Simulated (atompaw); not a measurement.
# Phosphorus: generating and testing a PAW (atompaw) potential

Aim: build the potential from the settings below, then test how well it stands in for the atom: scattering, ghost states and the plane-wave cutoff that it needs.

Method: atompaw 4.2.0.5, PBE, scalar-relativistic.

## 1. The atom and the settings

Typed settings, in words:

- element: phosphorus (P, Z = 15)
- type: PAW
- frozen core: [Ne]
- valence charge: 5
- reference configuration: 3s1.5 3p3.5
- partial waves: 3s (bound): rc 1.95 bohr; 3s channel at -0.7 Ry: rc 2.35 bohr; 3p (bound): rc 2.35 bohr; 3p channel at 2.1 Ry: rc 2.35 bohr; 3d channel at 0.1 Ry: rc 2.35 bohr; 3d channel at 1.1 Ry: rc 1.80 bohr
- local potential: troulliermartins scheme with l = 3 at 0 Ry, radius 1.75 bohr
- core correction: smooth core density matched at 2.30 bohr
- augmentation charge: sinc compensation charge, radius 1.60 bohr; PAW radius 2.35 bohr; waves and projectors: custom rrkj gramschmidtortho

## 2. The generation run

The input, P.input:

```
P 15
GGA-PBE scalarrelativistic loggrid 1500 logderivrange -3 5 201
3 3 0 0 0 0
3 0 1.5
3 1 3.5
0 0 0
c
c
v
c
v
2
2.35 1.60 1.75 2.30
y
-0.7
n
y
2.1
n
y
0.1
y
1.1
n
custom rrkj gramschmidtortho sinc
3 0 troulliermartins
1.95
2.35
2.35
2.35
2.35
1.80
PWSCFOUT
UPFDX 0.0125d0 UPFXMIN -7.d0 UPFZMESH 15.d0
END
```

Command:

```console
$ atompaw < P.input > P.log
```

The output, the file P (summary file):

```text
 Completed calculations for P (AE)

 Exchange-correlation type: GGA, Perdew-Burke-Ernzerhof

 Radial integration grid is logarithmic 
 r0 =   5.3031253E-04 h =   7.9546880E-03   n =      1500 rmax =   8.0000000E+01

 Scalar relativistic calculation

 AEatom converged in  29 iterations
   nz     =  15.00
   delta  =       1.722702761661E-17

 All Electron Orbital energies:         
  n  l      occupancy      energy
  1  0      2.0000000E+00 -1.5324282E+02
  2  0      2.0000000E+00 -1.2845449E+01
  3  0      1.5000000E+00 -1.0532661E+00
  2  1      6.0000000E+00 -9.2070028E+00
  3  1      3.5000000E+00 -4.2594973E-01

 Total energy
   Total                    :     -683.49199518546095

 ---
 Completed calculations for P (SC)

 Exchange-correlation type: GGA, Perdew-Burke-Ernzerhof

 Radial integration grid is logarithmic 
 r0 =   5.3031253E-04 h =   7.9546880E-03   n =      1500 rmax =   8.0000000E+01

 Scalar relativistic calculation

 SCatom converged in   1 iterations
   nz     =  15.00
   delta  =       6.882537084005E-18

 Valence Electron Orbital energies:         
  n  l      occupancy      energy
   3  0      1.5000000E+00 -1.0532661E+00
   3  1      3.5000000E+00 -4.2594973E-01

 Total energy
   Total                    :     -683.49199518490821
   Valence                  :      -54.83148209428074

 PAW parameters: 
       lmax =            2
         rc =    2.3581599275165557     
        irc =         1057
   rc_shape =    1.6095458087946815     
    rc_vloc =    1.7567775706067623     
    rc_core =    2.3025383112687638     
   Vloc: Norm-conserving Troullier-Martins with l= 3;e=   0.0000E+00
   Projector type: RRKJ pseudization + Gram-Schmidt ortho.
   Sinc^2 compensation charge shape zeroed at   1.6095E+00

 Number of basis functions     6
 No.   n  nodes  l      Energy         Cp coeff         Occ
  1    3    2    0   -0.1053266E+01  0.1000000E+01  0.1500000E+01
  2  999    3    0   -0.7000000E+00 -0.3640895E-02  0.0000000E+00
  3    3    1    1   -0.4259497E+00  0.1000000E+01  0.3500000E+01
  4  999    2    1    0.2100000E+01 -0.1081524E+00  0.0000000E+00
  5  999    0    2    0.1000000E+00  0.1000000E+01  0.0000000E+00
  6  999    1    2    0.1100000E+01  0.5561106E+00  0.0000000E+00

 Eigenvalues of overlap operator (in the basis of projectors):
    1        7.88596367E-02
    2        1.07387543E-01
    3        6.56004541E-01
    4        1.61285985E+00
    5        1.95295357E+00
    6        5.17019513E+01

 Orbital leakage outside PAW augmentation regions
   orb  is_core?  %out_of_sphere
   1 0    T           0.00
   2 0    T           0.00
   3 0    F          22.82
   2 1    T           0.00
   3 1    F          42.23

 Summary of PAW energies
   Total valence energy     :    -54.83336124084637
   Smooth energy            :     13.30071252846547
   One center               :    -68.13407376931184
   Smooth kinetic           :      5.40828302643763
   Vloc energy              :     -0.51292669411709
   Smooth exch-corr         :     -3.46043117898800
   One-center xc            :    -42.47376060197640

  Detected negative values for pseudo core + nhat
    which may cause trouble 
  Please try reducing rc_core and or adjusting compensation charge shape
```

Wall time 1 s (1 thread of Intel Xeon 6975P-C, shared host).

All-electron and pseudo partial waves u(r) = r·R(r), from the program's wave files:

| r (bohr) | 3s AE | 3s PS | 3p AE | 3p PS |
| --- | --- | --- | --- | --- |
| 0.090 | 0.1455 | 0.0909 | -0.1151 | 0.0055 |
| 0.181 | -0.1345 | 0.1814 | -0.2476 | 0.0222 |
| 0.271 | -0.3278 | 0.2683 | -0.2995 | 0.0489 |
| 0.362 | -0.3763 | 0.3523 | -0.2788 | 0.0853 |
| 0.452 | -0.3150 | 0.4304 | -0.2102 | 0.1293 |
| 0.542 | -0.1907 | 0.5026 | -0.1152 | 0.1797 |
| 0.633 | -0.0367 | 0.5689 | -0.0081 | 0.2353 |
| 0.723 | 0.1204 | 0.6271 | 0.0987 | 0.2930 |
| 0.813 | 0.2682 | 0.6776 | 0.2004 | 0.3515 |
| 0.904 | 0.4006 | 0.7207 | 0.2943 | 0.4097 |
| 0.994 | 0.5115 | 0.7554 | 0.3766 | 0.4645 |
| 1.085 | 0.6029 | 0.7826 | 0.4489 | 0.5158 |
| 1.175 | 0.6738 | 0.8020 | 0.5099 | 0.5611 |
| 1.265 | 0.7267 | 0.8142 | 0.5606 | 0.6002 |
| 1.356 | 0.7636 | 0.8200 | 0.6019 | 0.6328 |
| 1.446 | 0.7855 | 0.8196 | 0.6336 | 0.6580 |
| 1.537 | 0.7950 | 0.8136 | 0.6571 | 0.6765 |
| 1.627 | 0.7938 | 0.8028 | 0.6728 | 0.6881 |
| 1.717 | 0.7841 | 0.7876 | 0.6820 | 0.6937 |
| 1.808 | 0.7673 | 0.7681 | 0.6855 | 0.6940 |
| 1.898 | 0.7452 | 0.7453 | 0.6840 | 0.6897 |
| 1.988 | 0.7191 | 0.7191 | 0.6784 | 0.6818 |
| 2.079 | 0.6896 | 0.6896 | 0.6692 | 0.6709 |
| 2.169 | 0.6585 | 0.6585 | 0.6573 | 0.6579 |
| 2.260 | 0.6257 | 0.6257 | 0.6429 | 0.6430 |
| 2.350 | 0.5927 | 0.5927 | 0.6268 | 0.6268 |

## 3. Scattering by logarithmic derivatives

Taken from the files of the generation run. The phase is arctan(r·u′/u) with u = r·R, unwrapped, with energies in Ry. A pole is an energy at which the radial function vanishes at the test radius. The pseudo phase is shifted by a multiple of π to meet the all-electron one at the reference energy. Levels narrower than the energy grid can be missing from the poles. The last column is the largest difference on the grid between −1 and +1 Ry.

| channel | radius (bohr) | reference (Ry) | poles AE | poles PS | window around the reference with phases within 0.05 rad (Ry) | largest difference near zero (rad) |
| --- | --- | --- | --- | --- | --- | --- |
| s | 2.36 | -1.05 | -0.02 | -0.02, 2.80 | below 2.6 | 0.001 |
| p | 2.36 | -0.43 | 0.97 | 0.97 | below 4.2 | 0.000 |
| d | 2.36 | 0.10 | 2.17 | 2.17 | below 4.3 | 0.000 |

Phases (rad) along the scan:

| E (Ry) | s AE | s PS | p AE | p PS |
| --- | --- | --- | --- | --- |
| -3.00 | 1.226 | 1.226 | 1.279 | 1.280 |
| -2.52 | 1.144 | 1.144 | 1.238 | 1.238 |
| -2.04 | 0.969 | 0.969 | 1.173 | 1.173 |
| -1.56 | 0.388 | 0.388 | 1.053 | 1.054 |
| -1.08 | -0.928 | -0.928 | 0.765 | 0.766 |
| -0.60 | -1.390 | -1.390 | -0.161 | -0.161 |
| -0.12 | -1.549 | -1.548 | -1.112 | -1.112 |
| 0.36 | -1.636 | -1.636 | -1.414 | -1.414 |
| 0.84 | -1.701 | -1.701 | -1.546 | -1.546 |
| 1.32 | -1.763 | -1.762 | -1.627 | -1.627 |
| 1.80 | -1.835 | -1.832 | -1.692 | -1.692 |
| 2.28 | -1.934 | -1.935 | -1.756 | -1.756 |
| 2.76 | -2.103 | -3.505 | -1.833 | -1.833 |
| 3.24 | -2.463 | -5.357 | -1.948 | -1.946 |
| 3.72 | -3.252 | -5.887 | -2.160 | -2.150 |
| 4.20 | -3.976 | -6.699 | -2.669 | -2.620 |
| 4.68 | -4.292 | -7.213 | -3.611 | -3.517 |

## 4. Cutoff and ghost test in a Bessel basis

A separate test, outside the generator: the pseudo-atom's Hamiltonian at the reference potential is diagonalised in spherical Bessel functions j_l(qr) that vanish at 20 bohr, with q² up to the cutoff.

All-electron valence levels (Ry): 3s -1.0533, 3p -0.4259. The lowest levels of each channel (Ry) by cutoff; the last column sums, over occupied levels, occupation times the distance from the level at 400 Ry. A positive value at high cutoff is not a bound level.

| cutoff (Ry) | s #1 | p #1 | d #1 | f #1 | Σ f·Δε (mRy) |
| --- | --- | --- | --- | --- | --- |
| 8 | -1.0530 | -0.4190 | 0.0635 | 0.1143 | 25.0 |
| 10 | -1.0531 | -0.4237 | 0.0634 | 0.1143 | 8.2 |
| 12 | -1.0532 | -0.4254 | 0.0633 | 0.1143 | 2.3 |
| 15 | -1.0532 | -0.4259 | 0.0633 | 0.1143 | 0.4 |
| 18 | -1.0533 | -0.4259 | 0.0633 | 0.1143 | 0.3 |
| 21 | -1.0533 | -0.4259 | 0.0633 | 0.1143 | 0.3 |
| 400 | -1.0533 | -0.4260 | 0.0633 | 0.1143 | 0.0 |

The sum stays within 10 mRy from 10 Ry and within 1 mRy from 15 Ry. The sum leaves out empty levels, which can need more. Ghost test: no level below the all-electron spectrum of its channel (s, p, d, f tested).

## 5. Summary of results

```
                                                quantity             value
               cutoffs for 10 and 1 mRy, occupied levels   10 Ry and 15 Ry
                                            bound ghosts        none found
largest phase difference near zero energy, channels read         0.001 rad
         lowest eigenvalue of the overlap (Bessel basis)         0.203 (s)
        share of valence orbitals outside the PAW sphere  3s 23 %, 3p 42 %
                                                UPF file       not written
```

By its cutoff, 10 Ry for the looser tolerance, it is soft on the atom at that tolerance. The slowest occupied level is 3p: taken alone it needs 12 Ry to come within 1 mRy, against 8 Ry for 3s. It is free of bound ghosts as far as tested. Near zero energy the phases of the channels with partial waves agree within 0.001 rad. The pseudo core plus compensation charge is negative at some radii, so no UPF file was written. These are tests on the free atom; a crystal test is still owed.
